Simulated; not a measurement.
# AgO: from a guess to a relaxed structure, part 3 of 4

Aim: relax a trial structure of AgO and see where it ends.

DFT PBE, scalar-relativistic, plane waves, PAW.

**5. Spin check on a coarse mesh**

input.yaml reads:

```yaml
crystal:
  lattice:
    - [1.619420653, 0.9349729499, 8.5137424113]
    - [-1.619420653, 0.9349729499, 8.5137424113]
    - [0.0, -1.8699458998, 8.5137424113]
  atoms:
    - { symbol: Ag, position: [0.1120054159, 0.1120054159, 0.1120054159], spin: 1.0 }
    - { symbol: Ag, position: [0.8879945841, 0.8879945841, 0.8879945841], spin: 1.0 }
    - { symbol: Ag, position: [0.0, 0.0, 0.0], spin: 1.0 }
    - { symbol: O, position: [0.7231445996, 0.7231445996, 0.7231445996] }
    - { symbol: O, position: [0.5, 0.5, 0.5] }
    - { symbol: O, position: [0.2768554004, 0.2768554004, 0.2768554004] }
basis:
  ecutwfc: 420
kpoints:
  mp_grid: { grid: [6, 6, 6] }
hamiltonian:
  xc: pbe
scf:
  occupations: { method: gaussian, width: 0.1 }
  lower_state_search: "off"
output:
  forces: true
  stress: true
  eigenvalues: true
  populations: true
magnetization:
  spin_polarized: true
```

Started as:

```console
$ dft run input.yaml --threads 1 --pin off --max-ram 2560MiB --backend cpu --events-out ev --progress --plain --runs-dir out
```

What it wrote, shortened:

```text
[...]
SCF converged after 19 iterations
Magnetization: 0.0000 μB (37.5000 up, 37.5000 down)
Absolute magnetization: 0.0000 μB (∫|ρ↑−ρ↓|, with the PAW one-centre terms)
Spin contamination: 0.0000 ħ² per cell (⟨S²⟩ above its minimum at these occupations)
[...]
        0.000000       0.000000       0.031155
  P = ⅓ Tr σ = -0.0463 GPa (-0.463 kbar)
--- Band table (eV; the first three rows and the last of 64) ---
[...]
--- Löwdin populations: 6 sites ---
  site symbol       q [e]    m [muB]
     0     Ag     18.0726     0.0000
     1     Ag     18.0726     0.0000
     2     Ag     18.0944     0.0000
     3      O      6.8134     0.0000
     4      O      6.8301    -0.0000
     5      O      6.8134     0.0000
  spilling = 0.004047 (of n_electrons = 75.000000)
```

Wall time 43 s (1 thread of Arm Neoverse N1, shared host); peak memory 0.43 GiB.

By site:

```csv
atom,Löwdin electrons
Ag1,18.07
Ag2,18.07
Ag3,18.09
O4,6.81
O5,6.83
O6,6.81
```

The Löwdin counts miss 0.30 of the 75 electrons, which the atomic orbitals do not span, so they are no charges.

The same cell is solved with trial moments on Ag. The largest site moment that stays is 0.00 μB and the cell's total 0.00 μB. The workflow keeps spin only above 0.25 μB on a site, so the next run goes without spin.

**6. Relaxation on the finer mesh**

The end of the coarse run is made exact in the group found at a tolerance of 0.06 Å and reduced to its primitive cell.

input.yaml reads:

```yaml
crystal:
  lattice:
    - [1.619420653, 0.9349729499, 8.5137424113]
    - [-1.619420653, 0.9349729499, 8.5137424113]
    - [0.0, -1.8699458998, 8.5137424113]
  atoms:
    - { symbol: Ag, position: [0.1120054159, 0.1120054159, 0.1120054159] }
    - { symbol: Ag, position: [0.8879945841, 0.8879945841, 0.8879945841] }
    - { symbol: Ag, position: [0.0, 0.0, 0.0] }
    - { symbol: O, position: [0.7231445996, 0.7231445996, 0.7231445996] }
    - { symbol: O, position: [0.5, 0.5, 0.5] }
    - { symbol: O, position: [0.2768554004, 0.2768554004, 0.2768554004] }
basis:
  ecutwfc: 420
kpoints:
  mp_grid: { grid: [12, 12, 12] }
hamiltonian:
  xc: pbe
scf:
  occupations: { method: gaussian, width: 0.1 }
output:
  forces: true
  stress: true
  eigenvalues: true
  write_density: true
  write_potential: true
  elf: true
  volumetric_format: npy
relax:
  adjacent_minimum: "off"
  f_tol: 0.01
  max_steps: 80
  cell: { stress_tol: 0.05 }
```

Started as:

```console
$ dft run input.yaml --threads 1 --pin off --max-ram 2560MiB --backend cpu --events-out ev --progress --plain --runs-dir out
```

What it wrote:

```text
Warning: RAYON_NUM_THREADS=1 ignored (pool sized by the plan → 1); use --threads N
basis.fft_grid_basis auto: the FFT boxes are laid along the combinations [[1, -1, 0], [0, 1, 0], [0, -1, 1]] of the cell's own vectors, 3.239, 8.717 and 3.239 Å long. The dense box has 24×60×24 points. Along the cell's own vectors, as sized, it would have 60×60×60, 6.25 times as many. Of the 12 symmetry operations that the crystal satisfies within crystal.symmetry.tolerance (time reversal apart; of a slab, those that keep its plane) the dense box along the cell's own vectors carries 12, and the one as laid loses 8 of those. basis.fft_grid_basis: typed keeps the cell's own vectors: state it where this run's energies or levels are differenced outside the engine with another run's, or held beside a run that keeps those vectors. Those combinations have planes normal to reciprocal vector 3, as the cell's own vectors have. Each planar average written beside output.write_density, output.write_potential has a row for each plane of the box: 24. The volumetric files lie along those combinations, not along the cell's own vectors: a cube or XSF file states them, and fields.json those of NumPy files.
Engine: dft, aarch64-unknown-linux-gnu
Pseudopotentials: kind: paw
Pseudopotential: Ag, paw, valence charge 19, recommended cutoff 420 eV (normal), Ag.paw
Pseudopotential: O, paw, valence charge 6, recommended cutoff 420 eV (normal), O.paw
Functional definition: PBE
  parameter kappa = 0.804
  parameter beta = 0.06672455060314922
  exchange = pbe_x(kappa = kappa, mu = beta*pi^2/3)
  correlation = pbe_c(beta = beta)
Crystal: 6 atoms, lattice volume = 77.345 Å³
Basis set: ecut = 420 eV, 1529 PW (Γ), FFT grids on a1−a2, a2, −a2+a3, exchange–correlation on 48×120×48 points (8 copies of the dense FFT grid, shifted against one another)
Bands: 45, of which v1, the nominal top of the filled ones, is band 38 counted from 1 (37 counted from 0)
Symmetry: 12 space group operations
Space group: R-3m (ITA 166), of the structure as read, at distance tolerance 4.3e-5 Å
k-points: 189 of 1728
Non-local potential: Ag, projectors of the file, l = 0: 3, l = 1: 2, l = 2: 2, l = 3: 1
Non-local potential: O, projectors of the file, l = 0: 2, l = 1: 2, l = 2: 1
PAW form: soft (Blöchl's): semilocal exchange-correlation on the pseudo side does not see the compensation charge
PAW one-centre angular grid: Ag, 590 points (default); XC on 64 Gauss nodes
PAW one-centre angular grid: O, 110 points (default); XC on 64 Gauss nodes
Initial density: superposition of atomic densities (neutral atoms: chi_scale 0, normalization atom), corrected by the library's trained network
Initial wavefunctions: pseudopotential atomic-orbital guess
Functional: x = pbe(κ = 0.804, μ = 0.2195149727645171), c = pbe(β = 0.06672455060314922)
SCF iter   1: F=—  HF=-24465.982985 eV  |F-HF|=—  |Δ(HF+E_count)|=         —  Δρ=7.52e-3  dr2=9.28e-2  ethr=1.77e-3  ⟨swp⟩=5.4  Hψ=27106  notcnv=0  defer=217
preconditioner: auto → LDOS  [metal: Δε(μ)=0.002 eV  Ē_g=10.890 eV  σ=0.100 eV  W_gap=0.01  n_scr=30 (ndim 8)  ℏωp=30.2 eV  f_vac=0.015  D(μ)=4.43/eV (n_scr^D=44)  β→1.0]
SCF iter   2: F=—  HF=-24465.979447 eV  |F-HF|=—  |Δ(HF+E_count)|=   3.54e-3  Δρ=2.30e-3  dr2=3.73e-3  ethr=1.24e-4  ⟨swp⟩=1.0  Hψ=10017  notcnv=0  defer=222
SCF iter   3: F=—  HF=-24465.979022 eV  |F-HF|=—  |Δ(HF+E_count)|=   4.25e-4  Δρ=8.94e-4  dr2=6.09e-4  ethr=4.97e-6  ⟨swp⟩=2.0  Hψ=12919  notcnv=0  defer=222
SCF iter   4: F=—  HF=-24465.978907 eV  |F-HF|=—  |Δ(HF+E_count)|=   1.15e-4  Δρ=4.24e-4  dr2=1.69e-4  ethr=8.12e-7  ⟨swp⟩=2.1  Hψ=12647  notcnv=0  defer=222
SCF iter   5: F=—  HF=-24465.978881 eV  |F-HF|=—  |Δ(HF+E_count)|=   2.67e-5  Δρ=1.78e-4  dr2=2.73e-5  ethr=2.26e-7  ⟨swp⟩=2.0  Hψ=12165  notcnv=0  defer=222
SCF iter   6: F=—  HF=-24465.978847 eV  |F-HF|=—  |Δ(HF+E_count)|=   3.36e-5  Δρ=3.63e-5  dr2=9.71e-7  ethr=3.64e-8  ⟨swp⟩=2.0  Hψ=11225  notcnv=0  defer=222
SCF iter   7: F=-24465.978847 eV  HF=-24465.978847 eV  |F-HF|=4.14e-8  |Δ(HF+E_count)|=   1.66e-7  Δρ=1.05e-5  dr2=8.54e-8  ethr=1.33e-10  ⟨swp⟩=12.5  Hψ=55708  notcnv=0
SCF 1 converged in 7 iterations: F = -24465.978847 eV  dr2 = 8.54e-8
relax step   1: F+E_penalty+E_count = -24465.97884684 eV  Δ(F+E_penalty+E_count) = +0.000e0 eV  max|allowed force component| = 3.767e-2 eV/Å  Δτ_max = 0.0000 Å  P = -0.109 GPa  Ω = 77.345 Å³  (7 SCF iters, dr2 threshold 1.00e-7 eV, accepted)
Crystal: 6 atoms, lattice volume = 77.270 Å³
Initial density: handed on by an earlier stage of this run
Initial wavefunctions: those handed on with the density
iter 1 solved again at ethr=7.88e-6 eV; its pass at ethr=3.10e-3 eV (dr2=5.91e-3 eV) is discarded
SCF iter   1: F=—  HF=-24465.979728 eV  |F-HF|=—  |Δ(HF+E_count)|=         —  Δρ=1.58e-3  dr2=5.89e-3  ethr=7.88e-6  ⟨swp⟩=1.9  Hψ=26257  notcnv=0
preconditioner: auto → LDOS  [metal: Δε(μ)=0.001 eV  Ē_g=10.899 eV  σ=0.100 eV  W_gap=0.01  n_scr=30 (ndim 8)  ℏωp=30.2 eV  f_vac=0.017  D(μ)=4.26/eV (n_scr^D=44)  β→1.0]
SCF iter   2: F=—  HF=-24465.979467 eV  |F-HF|=—  |Δ(HF+E_count)|=   2.61e-4  Δρ=5.16e-4  dr2=2.13e-4  ethr=7.85e-6  ⟨swp⟩=1.0  Hψ=8505  notcnv=0
SCF iter   3: F=—  HF=-24465.979458 eV  |F-HF|=—  |Δ(HF+E_count)|=   8.84e-6  Δρ=1.57e-4  dr2=3.07e-5  ethr=2.84e-7  ⟨swp⟩=2.0  Hψ=12619  notcnv=0
SCF iter   4: F=—  HF=-24465.979430 eV  |F-HF|=—  |Δ(HF+E_count)|=   2.86e-5  Δρ=8.29e-5  dr2=7.07e-6  ethr=4.09e-8  ⟨swp⟩=2.7  Hψ=12807  notcnv=0
SCF iter   5: F=—  HF=-24465.979429 eV  |F-HF|=—  |Δ(HF+E_count)|=   1.08e-6  Δρ=2.33e-5  dr2=6.36e-7  ethr=9.42e-9  ⟨swp⟩=2.0  Hψ=12579  notcnv=0
SCF iter   6: F=-24465.979429 eV  HF=-24465.979429 eV  |F-HF|=3.48e-8  |Δ(HF+E_count)|=   1.53e-7  Δρ=7.16e-6  dr2=4.36e-8  ethr=1.18e-10  ⟨swp⟩=7.9  Hψ=48634  notcnv=0
SCF 2 converged in 6 iterations: F = -24465.979429 eV  dr2 = 4.36e-8
relax step   2: F+E_penalty+E_count = -24465.97942856 eV  Δ(F+E_penalty+E_count) = -5.817e-4 eV  max|allowed force component| = 3.290e-2 eV/Å  Δτ_max = 0.0049 Å  P = +0.007 GPa  Ω = 77.270 Å³  energy of the carried Pulay correction = +2.330e-4 eV  (6 SCF iters, dr2 threshold 8.87e-8 eV, accepted)
Crystal: 6 atoms, lattice volume = 77.244 Å³
iter 1 solved again at ethr=4.05e-5 eV; its pass at ethr=3.10e-3 eV (dr2=3.04e-2 eV) is discarded
SCF iter   1: F=—  HF=-24465.981164 eV  |F-HF|=—  |Δ(HF+E_count)|=         —  Δρ=3.49e-3  dr2=3.04e-2  ethr=4.05e-5  ⟨swp⟩=1.7  Hψ=26414  notcnv=0
preconditioner: auto → LDOS  [metal: Δε(μ)=0.002 eV  Ē_g=10.902 eV  σ=0.100 eV  W_gap=0.01  n_scr=30 (ndim 8)  ℏωp=30.2 eV  f_vac=0.017  D(μ)=4.16/eV (n_scr^D=44)  β→1.0]
SCF iter   2: F=—  HF=-24465.979867 eV  |F-HF|=—  |Δ(HF+E_count)|=   1.30e-3  Δρ=1.03e-3  dr2=9.94e-4  ethr=4.05e-5  ⟨swp⟩=1.0  Hψ=8505  notcnv=0
SCF iter   3: F=—  HF=-24465.979850 eV  |F-HF|=—  |Δ(HF+E_count)|=   1.65e-5  Δρ=2.76e-4  dr2=9.40e-5  ethr=1.32e-6  ⟨swp⟩=1.0  Hψ=8505  notcnv=0
SCF iter   4: F=—  HF=-24465.979839 eV  |F-HF|=—  |Δ(HF+E_count)|=   1.13e-5  Δρ=1.20e-4  dr2=1.38e-5  ethr=1.25e-7  ⟨swp⟩=1.0  Hψ=8506  notcnv=0
SCF iter   5: F=—  HF=-24465.979831 eV  |F-HF|=—  |Δ(HF+E_count)|=   7.89e-6  Δρ=2.94e-5  dr2=6.52e-7  ethr=1.84e-8  ⟨swp⟩=2.3  Hψ=12005  notcnv=0
SCF iter   6: F=—  HF=-24465.979831 eV  |F-HF|=—  |Δ(HF+E_count)|=   1.47e-7  Δρ=1.11e-5  dr2=9.95e-8  ethr=9.02e-11  ⟨swp⟩=8.0  Hψ=48645  notcnv=0
SCF iter   7: F=-24465.979831 eV  HF=-24465.979831 eV  |F-HF|=2.11e-8  |Δ(HF+E_count)|=   1.36e-8  Δρ=5.09e-6  dr2=2.35e-8  ethr=9.02e-11  ⟨swp⟩=6.2  Hψ=42144  notcnv=0
SCF 3 converged in 7 iterations: F = -24465.979831 eV  dr2 = 2.35e-8
relax step   3: F+E_penalty+E_count = -24465.97983096 eV  Δ(F+E_penalty+E_count) = -4.024e-4 eV  max|allowed force component| = 2.499e-2 eV/Å  Δτ_max = 0.0075 Å  P = +0.048 GPa  Ω = 77.244 Å³  energy of the carried Pulay correction = +3.131e-4 eV  (7 SCF iters, dr2 threshold 6.76e-8 eV, accepted)
Crystal: 6 atoms, lattice volume = 77.274 Å³
iter 1 solved again at ethr=6.22e-5 eV; its pass at ethr=3.10e-3 eV (dr2=4.67e-2 eV) is discarded
SCF iter   1: F=—  HF=-24465.981963 eV  |F-HF|=—  |Δ(HF+E_count)|=         —  Δρ=4.33e-3  dr2=4.68e-2  ethr=6.22e-5  ⟨swp⟩=1.5  Hψ=26470  notcnv=0
preconditioner: auto → LDOS  [metal: Δε(μ)=0.003 eV  Ē_g=10.903 eV  σ=0.100 eV  W_gap=0.02  n_scr=30 (ndim 8)  ℏωp=30.2 eV  f_vac=0.017  D(μ)=4.10/eV (n_scr^D=44)  β→1.0]
SCF iter   2: F=—  HF=-24465.979960 eV  |F-HF|=—  |Δ(HF+E_count)|=   2.00e-3  Δρ=1.23e-3  dr2=1.48e-3  ethr=6.22e-5  ⟨swp⟩=1.0  Hψ=8505  notcnv=0
SCF iter   3: F=—  HF=-24465.979942 eV  |F-HF|=—  |Δ(HF+E_count)|=   1.80e-5  Δρ=3.24e-4  dr2=1.29e-4  ethr=1.98e-6  ⟨swp⟩=1.0  Hψ=8505  notcnv=0
SCF iter   4: F=—  HF=-24465.979930 eV  |F-HF|=—  |Δ(HF+E_count)|=   1.15e-5  Δρ=1.34e-4  dr2=1.86e-5  ethr=1.72e-7  ⟨swp⟩=1.0  Hψ=8505  notcnv=0
SCF iter   5: F=—  HF=-24465.979927 eV  |F-HF|=—  |Δ(HF+E_count)|=   2.85e-6  Δρ=4.44e-5  dr2=1.43e-6  ethr=2.48e-8  ⟨swp⟩=2.1  Hψ=11463  notcnv=0
SCF iter   6: F=—  HF=-24465.979927 eV  |F-HF|=—  |Δ(HF+E_count)|=   3.53e-7  Δρ=1.34e-5  dr2=1.43e-7  ethr=1.90e-9  ⟨swp⟩=2.0  Hψ=13037  notcnv=0
SCF iter   7: F=-24465.979927 eV  HF=-24465.979927 eV  |F-HF|=3.20e-8  |Δ(HF+E_count)|=   1.29e-8  Δρ=6.19e-6  dr2=3.56e-8  ethr=5.20e-11  ⟨swp⟩=7.0  Hψ=44035  notcnv=0
SCF 4 converged in 7 iterations: F = -24465.979927 eV  dr2 = 3.56e-8
relax step   4: F+E_penalty+E_count = -24465.97992693 eV  Δ(F+E_penalty+E_count) = -9.597e-5 eV  max|allowed force component| = 5.510e-3 eV/Å  Δτ_max = 0.0082 Å  P = +0.010 GPa  Ω = 77.274 Å³  energy of the carried Pulay correction = +2.200e-4 eV  (7 SCF iters, dr2 threshold 3.90e-8 eV, accepted)
Initial wavefunctions: pseudopotential atomic-orbital guess (no wavefunctions were taken with the density)
iter 1 solved again at ethr=1.40e-8 eV; its pass at ethr=3.10e-3 eV (dr2=1.05e-5 eV) is discarded
SCF iter   1: F=—  HF=-24465.979728 eV  |F-HF|=—  |Δ(HF+E_count)|=         —  Δρ=1.04e-5  dr2=5.96e-8  ethr=1.40e-8  ⟨swp⟩=3.4  Hψ=49824  notcnv=0
preconditioner: auto → LDOS  [metal: Δε(μ)=0.005 eV  Ē_g=10.904 eV  σ=0.100 eV  W_gap=0.03  n_scr=30 (ndim 8)  ℏωp=30.2 eV  f_vac=0.017  D(μ)=4.24/eV (n_scr^D=44)  β→1.0]
SCF iter   2: F=—  HF=-24465.979735 eV  |F-HF|=—  |Δ(HF+E_count)|=   7.71e-6  Δρ=2.60e-6  dr2=5.16e-9  ethr=7.95e-11  ⟨swp⟩=2.0  Hψ=13349  notcnv=0
SCF iter   3: F=—  HF=-24465.979735 eV  |F-HF|=—  |Δ(HF+E_count)|=  4.29e-10  Δρ=1.89e-6  dr2=2.65e-9  ethr=6.87e-12  ⟨swp⟩=2.1  Hψ=13012  notcnv=0
SCF iter   4: F=—  HF=-24465.979735 eV  |F-HF|=—  |Δ(HF+E_count)|=  4.87e-10  Δρ=7.50e-7  dr2=5.16e-10  ethr=3.53e-12  ⟨swp⟩=2.0  Hψ=12773  notcnv=0
SCF iter   5: F=-24465.979735 eV  HF=-24465.979735 eV  |F-HF|=2.91e-11  |Δ(HF+E_count)|=  1.13e-10  Δρ=3.06e-7  dr2=5.58e-11  ethr=1.00e-12  ⟨swp⟩=4.2  Hψ=40169  notcnv=0
SCF 5 converged in 5 iterations: F = -24465.979735 eV  dr2 = 5.58e-11
relax step   5: F+E_penalty+E_count = -24465.97973535 eV  Δ(F+E_penalty+E_count) = +1.916e-4 eV  max|allowed force component| = 5.502e-3 eV/Å  Δτ_max = 0.0000 Å  P = +0.006 GPa  Ω = 77.274 Å³  stress off target by 3.73e-2 GPa  SCF on the basis re-selected at this cell (its energy is not comparable with the rows above)  (5 SCF iters)
basis re-selected at this cell: Δ(F+E_penalty+E_count) = +1.916e-4 eV, ΔP = -0.005 GPa vs the last step (what re-selecting the basis moved, of the pressure what is left beyond the Pulay correction that the steps carried, after the strain that the cell walked since its last selection, with what the two solves' SCF thresholds leave and, on support functions, any second-order correction that the steps lacked; it is no measure of the basis error at this ecutwfc). This SCF's stress stands 3.73e-2 GPa from its target on what of the cell is left free (relax.cell.stress_tol is 5.00e-2 GPa) and its largest allowed force component is 5.50e-3 eV/Å (relax.f_tol is 1.00e-2 eV/Å): within both
SCF converged after 5 iterations
Free energy (F): -24465.979735 eV
Harris-Foulkes:  -24465.979735 eV  (|F-HF|=2.91e-11)
Internal energy: -24465.958526 eV  (E = F + TS)
E sigma→0 (E₀):  -24465.969131 eV
Entropy (-TS):   -0.021209 eV (-3.535 meV/atom)
Fermi energy:    12.408381 eV
--- Per-component energies (eV) ---
  E_band       = -843.340087
  E_kinetic    = 2090.670332
  E_local      = -8029.791862  (includes V_loc(G=0)·N_el)
  E_nonlocal   = 391.065013
  E_hartree    = 3510.491505
  E_xc         = -769.294693
  E_vxc        = -978.267229  (∫ρ·V_xc dr)
  E_paw        = -12178.099900  (= ΣΔE_a)
  E_vpaw       = -1338.007146  (= ΣTr[D̂ρ^β])
  E_aug_tail   = 0.008011  (compensation charges beyond the density's cutoff)
  E_ewald      = -9481.006931
  E_smearing   = -0.021209  (= −TS)
  E_closure    = 0.000000  (closes the sum)
  Σ components = -24465.979735   (vs F -24465.979735, Δ=0.00e0)
--- Forces (eV/Å), atoms counted from 1 ---
  atom   1  Ag     0.00000000    -0.00000000    -0.00550220
  atom   2  Ag     0.00000000     0.00000000     0.00550220
  atom   3  Ag     0.00000000    -0.00000000     0.00000000
  atom   4  O     -0.00000000    -0.00000000     0.00145529
  atom   5  O     -0.00000000    -0.00000000     0.00000000
  atom   6  O      0.00000000     0.00000000    -0.00145529
  max |Σ_I F_I| component: 9.25e-18 eV/Å
--- Stress (GPa, compression-positive) ---
        0.027411      -0.000000       0.000000
       -0.000000       0.027411      -0.000000
        0.000000      -0.000000      -0.037274
  P = ⅓ Tr σ = 0.0058 GPa (0.058 kbar)
--- Band table (eV; the first three rows and the last of 189) ---
  k-point 0: bands = ["-78.5822", "-78.5814", "-78.4366", "-42.0838", "-42.0787", "-42.0500", "-42.0500", "-42.0483", "-42.0483", "-41.9400", "-41.9027", "-41.9027", "-5.5764", "-5.1151", "-5.0439", "6.5453", "6.8459", "7.5260", "7.5260", "7.7549", "7.7549", "8.1401", "8.9561", "8.9561", "9.1116", "9.1116", "9.4200", "9.4200", "9.7128", "9.7128", "10.0471", "10.1524", "10.4607", "10.5142", "10.5142", "12.4488", "12.4488", "12.5686", "12.5686", "12.8094", "16.3757", "16.5282", "21.5159", "21.8220", "27.1476"]
  k-point 1: bands = ["-78.5821", "-78.5813", "-78.4365", "-42.0835", "-42.0785", "-42.0520", "-42.0506", "-42.0504", "-42.0488", "-41.9398", "-41.9048", "-41.9032", "-5.5379", "-5.1042", "-5.0268", "6.5844", "6.8536", "7.5363", "7.6069", "7.7672", "7.7942", "8.1416", "8.7721", "8.9001", "8.9271", "9.1041", "9.3722", "9.4295", "9.5378", "9.6855", "10.0861", "10.2707", "10.4944", "10.6140", "10.6260", "12.2003", "12.3426", "12.3502", "12.6326", "13.2976", "16.5795", "16.8458", "21.5351", "21.9617", "26.3080"]
  k-point 2: bands = ["-78.5817", "-78.5809", "-78.4361", "-42.0827", "-42.0779", "-42.0577", "-42.0560", "-42.0522", "-42.0502", "-41.9392", "-41.9104", "-41.9047", "-5.4328", "-5.0701", "-4.9824", "6.6830", "6.8839", "7.5429", "7.7873", "7.8219", "7.8929", "7.9999", "8.3321", "8.5551", "8.8077", "9.2193", "9.2238", "9.4566", "9.4589", "9.6337", "10.0385", "10.2517", "10.5815", "10.8430", "11.2216", "11.6584", "11.8713", "12.1903", "12.7020", "14.2923", "17.0619", "17.5124", "21.6547", "22.3349", "24.7345"]
  k-point 188: bands = ["-78.5822", "-78.5814", "-78.4366", "-42.0917", "-42.0699", "-42.0500", "-42.0500", "-42.0483", "-42.0483", "-41.9408", "-41.9027", "-41.9027", "-5.5104", "-5.3014", "-4.9221", "6.1433", "7.3328", "7.3328", "7.7176", "7.9492", "8.3799", "8.3799", "8.4950", "8.4950", "9.1233", "9.1233", "9.1911", "9.1911", "9.5104", "9.6613", "9.6613", "9.8286", "10.7520", "11.3962", "11.3962", "11.5066", "11.5066", "12.9269", "12.9269", "14.2235", "14.2876", "17.9323", "19.7686", "24.9032", "25.0171"]
--- Relaxed structure (4 steps of the walk, 4 accepted, 1 SCFs on fresh bases) ---
  F+E_penalty+E_count = -24465.97973535 eV   max|allowed force component| = 5.502e-3 eV/Å   (the final SCF, on the basis selected at the relaxed cell)
  cell:  # Å, volume = 77.2742 Å³
    - [1.6186783465710544, 0.9345443791242167, 8.513788953654416]
    - [-1.6186783465710544, 0.9345443791242167, 8.513788953654416]
    - [8.535345624806939e-36, -1.8690887582484335, 8.513788953654416]
  atoms:
    - { symbol: Ag, position: [0.11217528437155341, 0.11217528437155341, 0.11217528437155341] }
    - { symbol: Ag, position: [0.8878247156284463, 0.8878247156284463, 0.8878247156284463] }
    - { symbol: Ag, position: [5.659880331547376e-21, 5.6598803315474424e-21, 5.659880331547404e-21] }
    - { symbol: O, position: [0.7239535109830941, 0.7239535109830941, 0.7239535109830941] }
    - { symbol: O, position: [0.49999999999999994, 0.49999999999999994, 0.49999999999999994] }
    - { symbol: O, position: [0.27604648901690565, 0.27604648901690565, 0.27604648901690565] }
```

It took 5.2 min on 1 thread of Arm Neoverse N1, shared host; peak memory 0.69 GiB.

Step by step:

```csv
step,E - E(step 1) (eV/cell),largest force component (eV/Å),pressure (GPa),volume (Å³)
1,0.0000,0.0377,-0.11,77.34
2,-0.0006,0.0329,0.01,77.27
3,-0.0010,0.0250,0.05,77.24
4,-0.0011,0.0055,0.01,77.27
5,-0.0009,0.0055,0.01,77.27
```

Step 1 is the start. Step 5 repeats the geometry before it on a plane-wave basis chosen anew for that cell, so its energy need not be comparable with the rows above.

Lengths and angles in the start's conventional setting:

|  | before | after | change |
| --- | --- | --- | --- |
| a (Å) | 3.239 | 3.237 | 0.0 % |
| b (Å) | 3.239 | 3.237 | 0.0 % |
| c (Å) | 25.541 | 25.541 | 0.0 % |
| volume (Å³/atom) | 12.89 | 12.88 | -0.1 % |
| shortest distance (Å) | 2.334 | 2.330 | -0.1 % |
| space group (0.01 Å) | R-3m | R-3m | same |

Forces and stress were held to the start's 12 operations: a distortion of lower symmetry was not tested.

Axes a, b and c in the maps are those of this run's conventional cell (a, b, c = 3.237, 3.237, 25.541 Å).

Density in a lattice plane of the grid's cell (edges 3.24 and 25.54 Å, at 0.000 of the third edge), which holds Ag and O.

Ten even steps from '0' (0.03 e/Å³) to '9' (21.08 e/Å³):
```
000000
720002
000000
000000
000000
000000
000000
000000
000000
310001
000000
000000
000000
000000
000000
000000
000000
720002
000000
930003
```
Columns run along the first of these edges and rows up along the second, over one cell in 6 and 20 even steps from the bottom left corner. Atoms in the plane (fractional): Ag at (0.00, 0.11), Ag at (0.00, 0.89), Ag at (0.00, 0.00), O at (0.00, 0.72), O at (0.00, 0.50), O at (0.00, 0.28).

ELF in the same plane.

Ten even steps from ' ' (0.02) to '@' (0.87):
```
..  --**--  
%%**..  ..**
--....==....
    ......  
@@**......**
@@##......##
    ......  
    ::==::  
..  ::--::  
--@@--  --@@
..  ::--::  
    ::==::  
    ......  
@@##......##
@@**......**
    ......  
--....==....
%%**..  ..**
..  --**--  
@@**::  ::**
```
Columns run along the first of these edges and rows up along the second, over one cell in 6 and 20 even steps from the bottom left corner. Atoms in the plane (fractional): Ag at (0.00, 0.11), Ag at (0.00, 0.89), Ag at (0.00, 0.00), O at (0.00, 0.72), O at (0.00, 0.50), O at (0.00, 0.28).

Both are smooth fields of the valence electrons: close to the nuclei they are not physical.

Outside the cores ELF peaks at 0.83 in the shell around O, 0.6 Å from O.

(Part 3 of 4 ends here.)
